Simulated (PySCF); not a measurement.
**C₃H₂F₄Si: core binding energies at several levels of theory**

How much do the core binding energies of C₃H₂F₄Si (`C#C[Si@@H](F)C(F)(F)F`) depend on the level of theory, and what does each level cost?

Programs: PySCF 2.14.0, with density-fitted response routines of our own. Each step states its level of theory. These are calculated values for one molecule in the gas phase, unless marked as measured. Atoms count from 0, in the outputs and in this text.

### Step 1. Starting geometry

10 atoms, charge 0, multiplicity 1; geometry from: PBE0-D3(BJ)/def2-SVP.

Bonds of the start (Å): C0–C1 1.22, C1–Si2 1.81, Si2–F3 1.62, Si2–C4 1.92, C4–F5 1.34, C4–F6 1.34, C4–F7 1.34, C0–H8 1.08, Si2–H9 1.48.

### Step 2. Core holes by ΔSCF: SCAN, X2C

The job: settings as JSON, then the geometry in Å.

```
{"job": {"kind": "xps"}, "charge": 0, "multiplicity": 1}
C      2.629613    -0.193686     0.197975
C      1.486628     0.221524     0.207168
Si    -0.228389     0.811931     0.235471
F     -0.428735     2.014941    -0.826814
C     -1.377912    -0.622855    -0.331027
F     -2.657753    -0.227405    -0.370437
F     -1.300273    -1.647277     0.531601
F     -1.060365    -1.087658    -1.542881
H      3.641466    -0.560926     0.188283
H     -0.653497     1.270714     1.576261
```

Level: delta-SCF UKS SCAN, pcX-2 on the ionised atom, pcseg-1 elsewhere, spin-free X2C.

Command:

```
$ OMP_NUM_THREADS=1 python probes_run.py task.json out
```

The driver reads the jobs from task.json and runs them one after another.

Standard output:

```text
ground state, core basis on atom 0 (C), 157 functions
  cycle   1  E = -804.92829371  |g| = 9.33e-01
  cycle   2  E = -804.59723812  |g| = 1.68e+00
  cycle   3  E = -805.08204512  |g| = 1.43e-01
  cycle   4  E = -805.08560436  |g| = 6.63e-02
  cycle   5  E = -805.08632214  |g| = 2.81e-02
  cycle   6  E = -805.08645914  |g| = 1.40e-02
  cycle   7  E = -805.08650772  |g| = 4.57e-03
  cycle   8  E = -805.08650994  |g| = 7.85e-04
  cycle   9  E = -805.08651024  |g| = 3.95e-04
  E(ground) = -805.10806813 Eh
hole in C 1s of atom 0
  cycle   1  E = -793.79483196  |g| = 1.50e+00
  cycle   2  E = -789.55600264  |g| = 2.82e+00
  cycle   3  E = -793.88711237  |g| = 9.95e-01
  cycle   4  E = -794.04994447  |g| = 8.18e-01
  cycle   5  E = -794.32302104  |g| = 3.20e-01
  cycle   6  E = -794.36624710  |g| = 8.24e-02
  cycle   7  E = -794.36981733  |g| = 4.14e-02
  cycle   8  E = -794.37069630  |g| = 1.53e-02
  cycle   9  E = -794.37107445  |g| = 1.00e-02
  cycle  10  E = -794.37128697  |g| = 8.11e-03
  cycle  11  E = -794.37140872  |g| = 4.69e-03
  cycle  12  E = -794.37145101  |g| = 1.82e-03
  cycle  13  E = -794.37145409  |g| = 1.40e-03
  cycle  14  E = -794.37145308  |g| = 6.31e-04
  cycle  15  E = -794.37145485  |g| = 1.13e-04
  E(ion) = -794.39276334 Eh   <S^2> = 0.8769   hole on atom = 1.000   binding energy = 291.578 eV
ground state, core basis on atom 1 (C), 157 functions
  cycle   1  E = -805.08795925  |g| = 6.37e-02
  cycle   2  E = -805.08621425  |g| = 8.64e-02
  cycle   3  E = -805.08740103  |g| = 5.39e-02
  cycle   4  E = -805.08819285  |g| = 6.47e-03
  cycle   5  E = -805.08820251  |g| = 1.58e-03
  cycle   6  E = -805.08820177  |g| = 2.41e-04
  E(ground) = -805.10948422 Eh
hole in C 1s of atom 1
  cycle   1  E = -793.81772088  |g| = 1.51e+00
  cycle   2  E = -792.62642150  |g| = 2.02e+00
  cycle   3  E = -794.21076320  |g| = 6.32e-01
  cycle   4  E = -794.32098570  |g| = 3.63e-01
  cycle   5  E = -794.37656320  |g| = 1.32e-01
  cycle   6  E = -794.38638164  |g| = 4.17e-02
  cycle   7  E = -794.38732477  |g| = 2.15e-02
  cycle   8  E = -794.38774878  |g| = 1.28e-02
  cycle   9  E = -794.38807722  |g| = 7.60e-03
  cycle  10  E = -794.38824440  |g| = 4.03e-03
  cycle  11  E = -794.38826327  |g| = 3.47e-03
  cycle  12  E = -794.38826851  |g| = 1.32e-03
  cycle  13  E = -794.38827005  |g| = 1.83e-04
  E(ion) = -794.40926682 Eh   <S^2> = 0.8588   hole on atom = 1.000   binding energy = 291.168 eV
ground state, core basis on atom 2 (Si), 168 functions
  cycle   1  E = -805.18728652  |g| = 2.90e-01
  cycle   2  E = -805.18561264  |g| = 9.60e-02
  cycle   3  E = -805.17448346  |g| = 2.19e-01
  cycle   4  E = -805.18772026  |g| = 2.19e-02
  cycle   5  E = -805.18781004  |g| = 3.34e-03
  cycle   6  E = -805.18781066  |g| = 8.78e-04
  cycle   7  E = -805.18780854  |g| = 2.50e-04
  E(ground) = -805.16687873 Eh
hole in Si 1s of atom 2
  cycle   1  E = -736.18103414  |g| = 4.35e+00
  cycle   2  E = -735.58140588  |g| = 2.44e+00
  cycle   3  E = -735.82002247  |g| = 1.55e+00
  cycle   4  E = -736.94789898  |g| = 7.24e-01
  cycle   5  E = -737.16056984  |g| = 3.45e-01
  cycle   6  E = -737.22306162  |g| = 9.90e-02
  cycle   7  E = -737.22651210  |g| = 3.97e-02
  cycle   8  E = -737.22706414  |g| = 1.35e-02
  cycle   9  E = -737.22714138  |g| = 6.72e-03
  cycle  10  E = -737.22715700  |g| = 1.86e-03
  cycle  11  E = -737.22715731  |g| = 7.44e-04
  cycle  12  E = -737.22715842  |g| = 2.86e-04
  E(ion) = -737.21741133 Eh   <S^2> = 0.7523   hole on atom = 1.000   binding energy = 1848.999 eV
hole in Si 2p of atom 2
  cycle   1  E = -800.84354955  |g| = 1.24e+00
  cycle   2  E = -800.21742530  |g| = 1.45e+00
  cycle   3  E = -800.79220377  |g| = 8.09e-01
  cycle   4  E = -801.11257884  |g| = 3.00e-01
  cycle   5  E = -801.15083599  |g| = 1.21e-01
  cycle   6  E = -801.15778156  |g| = 4.09e-02
  cycle   7  E = -801.15850202  |g| = 1.41e-02
  cycle   8  E = -801.15857262  |g| = 4.51e-03
  cycle   9  E = -801.15858045  |g| = 2.25e-03
  cycle  10  E = -801.15858397  |g| = 6.63e-04
  cycle  11  E = -801.15858253  |g| = 3.25e-04
  E(ion) = -801.15130743 Eh   <S^2> = 0.7516   hole on atom = 1.003   binding energy = 109.269 eV
  2p3/2 = 109.014 eV   2p1/2 = 109.640 eV
ground state, core basis on atom 3 (F), 157 functions
  cycle   1  E = -805.12828931  |g| = 1.24e-01
  cycle   2  E = -805.12755435  |g| = 8.93e-02
  cycle   3  E = -805.12788077  |g| = 7.28e-02
  cycle   4  E = -805.12856995  |g| = 2.25e-02
  cycle   5  E = -805.12869852  |g| = 4.46e-03
  cycle   6  E = -805.12870305  |g| = 5.70e-04
  cycle   7  E = -805.12870407  |g| = 1.83e-04
  E(ground) = -805.15251349 Eh
hole in F 1s of atom 3
  cycle   1  E = -778.76085632  |g| = 2.58e+00
  cycle   2  E = -778.58045263  |g| = 2.17e+00
  cycle   3  E = -779.46919275  |g| = 5.98e-01
  cycle   4  E = -779.36762988  |g| = 6.76e-01
  cycle   5  E = -779.64876415  |g| = 1.20e-01
  cycle   6  E = -779.65549042  |g| = 5.84e-02
  cycle   7  E = -779.65683459  |g| = 1.82e-02
  cycle   8  E = -779.65694673  |g| = 5.14e-03
  cycle   9  E = -779.65695993  |g| = 1.34e-03
  cycle  10  E = -779.65696093  |g| = 6.97e-04
  cycle  11  E = -779.65696134  |g| = 3.35e-04
  E(ion) = -779.68829923 Eh   <S^2> = 0.7566   hole on atom = 1.000   binding energy = 692.917 eV
ground state, core basis on atom 4 (C), 157 functions
  cycle   1  E = -805.09357926  |g| = 1.29e-01
  cycle   2  E = -805.08880282  |g| = 2.07e-01
  cycle   3  E = -805.09555203  |g| = 2.19e-02
  cycle   4  E = -805.09539438  |g| = 3.09e-02
  cycle   5  E = -805.09565422  |g| = 2.31e-03
  cycle   6  E = -805.09565545  |g| = 1.16e-03
  cycle   7  E = -805.09565603  |g| = 1.50e-04
  E(ground) = -805.11573441 Eh
hole in C 1s of atom 4
  cycle   1  E = -793.60616199  |g| = 1.50e+00
  cycle   2  E = -785.79409464  |g| = 3.47e+00
  cycle   3  E = -793.18434801  |g| = 1.31e+00
  cycle   4  E = -794.07485743  |g| = 4.53e-01
  cycle   5  E = -794.08503436  |g| = 4.30e-01
  cycle   6  E = -794.14034552  |g| = 1.44e-01
  cycle   7  E = -794.14698536  |g| = 5.27e-02
  cycle   8  E = -794.14776415  |g| = 3.75e-02
  cycle   9  E = -794.14847483  |g| = 7.85e-03
  cycle  10  E = -794.14850567  |g| = 1.79e-03
  cycle  11  E = -794.14850886  |g| = 1.08e-03
  cycle  12  E = -794.14850986  |g| = 9.48e-04
  cycle  13  E = -794.14850989  |g| = 2.02e-04
  E(ion) = -794.17240824 Eh   <S^2> = 0.7715   hole on atom = 1.000   binding energy = 297.783 eV
ground state, core basis on atom 5 (F), 157 functions
  cycle   1  E = -805.12745710  |g| = 1.19e-01
  cycle   2  E = -805.12691835  |g| = 7.43e-02
  cycle   3  E = -805.12691992  |g| = 7.21e-02
  cycle   4  E = -805.12763242  |g| = 1.48e-02
  cycle   5  E = -805.12768924  |g| = 1.87e-03
  cycle   6  E = -805.12769088  |g| = 6.83e-04
  cycle   7  E = -805.12769061  |g| = 8.00e-05
  E(ground) = -805.15048346 Eh
hole in F 1s of atom 5
  cycle   1  E = -778.72642015  |g| = 2.58e+00
  cycle   2  E = -776.97210124  |g| = 2.62e+00
  cycle   3  E = -778.29194438  |g| = 1.44e+00
  cycle   4  E = -779.54903644  |g| = 3.74e-01
  cycle   5  E = -779.44703880  |g| = 5.45e-01
  cycle   6  E = -779.60754384  |g| = 1.25e-01
  cycle   7  E = -779.61498752  |g| = 2.64e-02
  cycle   8  E = -779.61519284  |g| = 1.23e-02
  cycle   9  E = -779.61523944  |g| = 3.91e-03
  cycle  10  E = -779.61524660  |g| = 1.46e-03
  cycle  11  E = -779.61524683  |g| = 7.86e-04
  cycle  12  E = -779.61524822  |g| = 2.71e-04
  E(ion) = -779.64593989 Eh   <S^2> = 0.7575   hole on atom = 1.000   binding energy = 694.014 eV
```

Run time: 51 s. Hardware: 1 thread of Arm Neoverse V1, shared host; peak memory 0.54 GiB.

The holes in one table. −ε is the ground-state orbital energy:

| hole | stands for | environment | ΔSCF (eV; 2p as the shell's mean) | −ε (eV) | ⟨S²⟩ |
| --- | --- | --- | --- | --- | --- |
| C1s on C0 | C0 | terminal alkyne carbon | 291.58 (doubtful) | 274.9 | 0.877 |
| C1s on C1 | C1 | alkyne carbon | 291.17 (doubtful) | 274.3 | 0.859 |
| Si1s on Si2 | Si2 | silicon bonded to 2 C, F, H | 1849.00 | 1795.6 | 0.752 |
| Si2p on Si2 | Si2 | silicon bonded to 2 C, F, H | 109.22 | 98.3 | 0.752 |
| F1s on F3 | F3 | fluorine bonded to Si | 692.92 | 667.1 | 0.757 |
| C1s on C4 | C4 | CF3 carbon | 297.78 | 280.3 | 0.772 |
| F1s on F5 | F5, F6, F7 | fluorine of a CF3 group | 694.01 | 668.0 | 0.758 |

Each hole run stands for the others of its class of like atoms.

Doubtful: the ion did not converge, its hole moved, or its ⟨S²⟩ is well above 0.75.

With the spin-orbit splitting: Si2 2p3/2 109.01, 2p1/2 109.64 eV. The table gives each 2p level as the mean over the whole 2p shell (two parts 2p3/2, one part 2p1/2), which differs a little from the single hole in the log.

### Step 3. Core holes by ΔSCF: B3LYP, X2C

The job, as its differences from that of step 2:

```diff
@@ -1,2 +1,2 @@
-{"job": {"kind": "xps"}, "charge": 0, "multiplicity": 1}
+{"job": {"kind": "xps", "xc": "B3LYP"}, "charge": 0, "multiplicity": 1}
 C      2.629613    -0.193686     0.197975
```

With the program's defaults for keys left out, this is: delta-SCF UKS B3LYP, pcX-2 on the ionised atom, pcseg-1 elsewhere, spin-free X2C.

Standard output:

```text
ground state, core basis on atom 0 (C), 157 functions
  cycle   1  E = -805.07721754  |g| = 9.64e-01
  cycle   2  E = -804.82044934  |g| = 1.59e+00
  cycle   3  E = -805.24609871  |g| = 1.06e-01
  cycle   4  E = -805.24712292  |g| = 7.90e-02
  cycle   5  E = -805.24829037  |g| = 3.22e-02
  cycle   6  E = -805.24854453  |g| = 7.15e-03
  cycle   7  E = -805.24855685  |g| = 2.01e-03
  cycle   8  E = -805.24855739  |g| = 1.87e-04
  E(ground) = -805.24773318 Eh
hole in C 1s of atom 0
  cycle   1  E = -793.96086126  |g| = 1.51e+00
  cycle   2  E = -792.70928437  |g| = 2.03e+00
  cycle   3  E = -794.40202261  |g| = 4.98e-01
  cycle   4  E = -794.49176620  |g| = 2.74e-01
  cycle   5  E = -794.51962010  |g| = 1.09e-01
  cycle   6  E = -794.52542717  |g| = 2.98e-02
  cycle   7  E = -794.52583599  |g| = 9.84e-03
  cycle   8  E = -794.52592063  |g| = 5.64e-03
  cycle   9  E = -794.52598126  |g| = 2.80e-03
  cycle  10  E = -794.52601367  |g| = 1.50e-03
  cycle  11  E = -794.52601664  |g| = 7.45e-04
  cycle  12  E = -794.52601830  |g| = 1.24e-04
  E(ion) = -794.52523265 Eh   <S^2> = 0.7916   hole on atom = 1.000   binding energy = 291.774 eV
ground state, core basis on atom 1 (C), 157 functions
  cycle   1  E = -805.24980502  |g| = 4.64e-02
  cycle   2  E = -805.24915156  |g| = 5.56e-02
  cycle   3  E = -805.24968109  |g| = 3.16e-02
  cycle   4  E = -805.24993529  |g| = 3.21e-03
  cycle   5  E = -805.24993735  |g| = 4.57e-04
  E(ground) = -805.24890228 Eh
hole in C 1s of atom 1
  cycle   1  E = -793.98508920  |g| = 1.51e+00
  cycle   2  E = -793.11153443  |g| = 1.93e+00
  cycle   3  E = -794.30595695  |g| = 7.34e-01
  cycle   4  E = -794.50438765  |g| = 2.70e-01
  cycle   5  E = -794.54300639  |g| = 4.34e-02
  cycle   6  E = -794.54401473  |g| = 1.66e-02
  cycle   7  E = -794.54416105  |g| = 6.97e-03
  cycle   8  E = -794.54422362  |g| = 3.62e-03
  cycle   9  E = -794.54426549  |g| = 2.23e-03
  cycle  10  E = -794.54427798  |g| = 1.06e-03
  cycle  11  E = -794.54427910  |g| = 3.95e-04
  E(ion) = -794.54335950 Eh   <S^2> = 0.7847   hole on atom = 1.000   binding energy = 291.313 eV
ground state, core basis on atom 2 (Si), 168 functions
  cycle   1  E = -805.32137949  |g| = 1.68e-01
  cycle   2  E = -805.32156050  |g| = 4.44e-02
  cycle   3  E = -805.32168328  |g| = 2.43e-02
  cycle   4  E = -805.32176801  |g| = 7.74e-03
  cycle   5  E = -805.32177925  |g| = 2.09e-03
  cycle   6  E = -805.32178082  |g| = 5.66e-04
  cycle   7  E = -805.32178134  |g| = 1.02e-04
  E(ground) = -805.32105972 Eh
hole in Si 1s of atom 2
  cycle   1  E = -736.35557913  |g| = 4.39e+00
  cycle   2  E = -736.26277237  |g| = 2.21e+00
  cycle   3  E = -736.58832488  |g| = 1.25e+00
  cycle   4  E = -737.22303665  |g| = 6.18e-01
  cycle   5  E = -737.39569905  |g| = 2.13e-01
  cycle   6  E = -737.41794047  |g| = 5.74e-02
  cycle   7  E = -737.41901313  |g| = 1.98e-02
  cycle   8  E = -737.41918035  |g| = 4.26e-03
  cycle   9  E = -737.41918748  |g| = 1.82e-03
  cycle  10  E = -737.41918849  |g| = 4.02e-04
  E(ion) = -737.41846252 Eh   <S^2> = 0.7517   hole on atom = 1.000   binding energy = 1847.724 eV
hole in Si 2p of atom 2
  cycle   1  E = -800.98743319  |g| = 1.23e+00
  cycle   2  E = -800.70117157  |g| = 1.23e+00
  cycle   3  E = -801.09389687  |g| = 6.36e-01
  cycle   4  E = -801.28535498  |g| = 1.99e-01
  cycle   5  E = -801.30202685  |g| = 7.83e-02
  cycle   6  E = -801.30478790  |g| = 2.29e-02
  cycle   7  E = -801.30499822  |g| = 5.88e-03
  cycle   8  E = -801.30501329  |g| = 1.16e-03
  cycle   9  E = -801.30501399  |g| = 6.35e-04
  cycle  10  E = -801.30501426  |g| = 1.86e-04
  E(ion) = -801.30428351 Eh   <S^2> = 0.7517   hole on atom = 1.002   binding energy = 109.302 eV
  2p3/2 = 109.049 eV   2p1/2 = 109.670 eV
ground state, core basis on atom 3 (F), 157 functions
  cycle   1  E = -805.29703671  |g| = 8.52e-02
  cycle   2  E = -805.29678780  |g| = 5.64e-02
  cycle   3  E = -805.29698670  |g| = 4.20e-02
  cycle   4  E = -805.29723529  |g| = 9.67e-03
  cycle   5  E = -805.29725908  |g| = 2.51e-03
  cycle   6  E = -805.29726083  |g| = 2.27e-04
  E(ground) = -805.29679086 Eh
hole in F 1s of atom 3
  cycle   1  E = -778.94103653  |g| = 2.60e+00
  cycle   2  E = -778.93929815  |g| = 2.10e+00
  cycle   3  E = -779.77437185  |g| = 3.93e-01
  cycle   4  E = -779.71346822  |g| = 4.74e-01
  cycle   5  E = -779.84117677  |g| = 6.21e-02
  cycle   6  E = -779.84296237  |g| = 2.24e-02
  cycle   7  E = -779.84315944  |g| = 6.93e-03
  cycle   8  E = -779.84317700  |g| = 1.28e-03
  cycle   9  E = -779.84317746  |g| = 3.37e-04
  E(ion) = -779.84313188 Eh   <S^2> = 0.7545   hole on atom = 1.000   binding energy = 692.629 eV
ground state, core basis on atom 4 (C), 157 functions
  cycle   1  E = -805.25576090  |g| = 9.31e-02
  cycle   2  E = -805.25400485  |g| = 1.34e-01
  cycle   3  E = -805.25686778  |g| = 1.31e-02
  cycle   4  E = -805.25684404  |g| = 1.50e-02
  cycle   5  E = -805.25690419  |g| = 1.85e-03
  cycle   6  E = -805.25690477  |g| = 3.61e-04
  E(ground) = -805.25597516 Eh
hole in C 1s of atom 4
  cycle   1  E = -793.77285922  |g| = 1.51e+00
  cycle   2  E = -786.16891375  |g| = 3.43e+00
  cycle   3  E = -793.89754583  |g| = 8.50e-01
  cycle   4  E = -794.25727584  |g| = 3.85e-01
  cycle   5  E = -794.29798480  |g| = 2.02e-01
  cycle   6  E = -794.30974522  |g| = 5.90e-02
  cycle   7  E = -794.31101633  |g| = 1.99e-02
  cycle   8  E = -794.31113043  |g| = 9.69e-03
  cycle   9  E = -794.31116838  |g| = 4.82e-03
  cycle  10  E = -794.31117959  |g| = 1.10e-03
  cycle  11  E = -794.31118073  |g| = 3.46e-04
  E(ion) = -794.31021992 Eh   <S^2> = 0.7615   hole on atom = 1.000   binding energy = 297.849 eV
ground state, core basis on atom 5 (F), 157 functions
  cycle   1  E = -805.29529826  |g| = 8.58e-02
  cycle   2  E = -805.29499595  |g| = 6.06e-02
  cycle   3  E = -805.29529907  |g| = 3.88e-02
  cycle   4  E = -805.29550581  |g| = 5.57e-03
  cycle   5  E = -805.29551449  |g| = 1.63e-03
  cycle   6  E = -805.29551371  |g| = 4.27e-04
  E(ground) = -805.29460094 Eh
hole in F 1s of atom 5
  cycle   1  E = -778.90762439  |g| = 2.60e+00
  cycle   2  E = -778.34950480  |g| = 2.38e+00
  cycle   3  E = -779.60346294  |g| = 6.50e-01
  cycle   4  E = -779.72315642  |g| = 4.37e-01
  cycle   5  E = -779.78809050  |g| = 1.68e-01
  cycle   6  E = -779.79985879  |g| = 7.36e-02
  cycle   7  E = -779.80230869  |g| = 1.84e-02
  cycle   8  E = -779.80244285  |g| = 3.05e-03
  cycle   9  E = -779.80244730  |g| = 9.45e-04
  cycle  10  E = -779.80244794  |g| = 3.89e-04
  E(ion) = -779.80167566 Eh   <S^2> = 0.7550   hole on atom = 1.000   binding energy = 693.698 eV
```

Run time: 71 s. Hardware: 1 thread of Arm Neoverse V1, shared host; peak memory 0.7 GiB.

The holes in one table. −ε is the ground-state orbital energy:

| hole | stands for | environment | ΔSCF (eV; 2p as the shell's mean) | −ε (eV) | ⟨S²⟩ |
| --- | --- | --- | --- | --- | --- |
| C1s on C0 | C0 | terminal alkyne carbon | 291.77 | 278.2 | 0.792 |
| C1s on C1 | C1 | alkyne carbon | 291.31 | 277.6 | 0.785 |
| Si1s on Si2 | Si2 | silicon bonded to 2 C, F, H | 1847.72 | 1805.0 | 0.752 |
| Si2p on Si2 | Si2 | silicon bonded to 2 C, F, H | 109.26 | 100.8 | 0.752 |
| F1s on F3 | F3 | fluorine bonded to Si | 692.63 | 672.5 | 0.754 |
| C1s on C4 | C4 | CF3 carbon | 297.85 | 283.6 | 0.761 |
| F1s on F5 | F5, F6, F7 | fluorine of a CF3 group | 693.70 | 673.4 | 0.755 |

Each hole run stands for the others of its class of like atoms.

With the spin-orbit splitting: Si2 2p3/2 109.05, 2p1/2 109.67 eV. The table gives each 2p level as the mean over the whole 2p shell (two parts 2p3/2, one part 2p1/2), which differs a little from the single hole in the log.

[end of part 1 of 4]
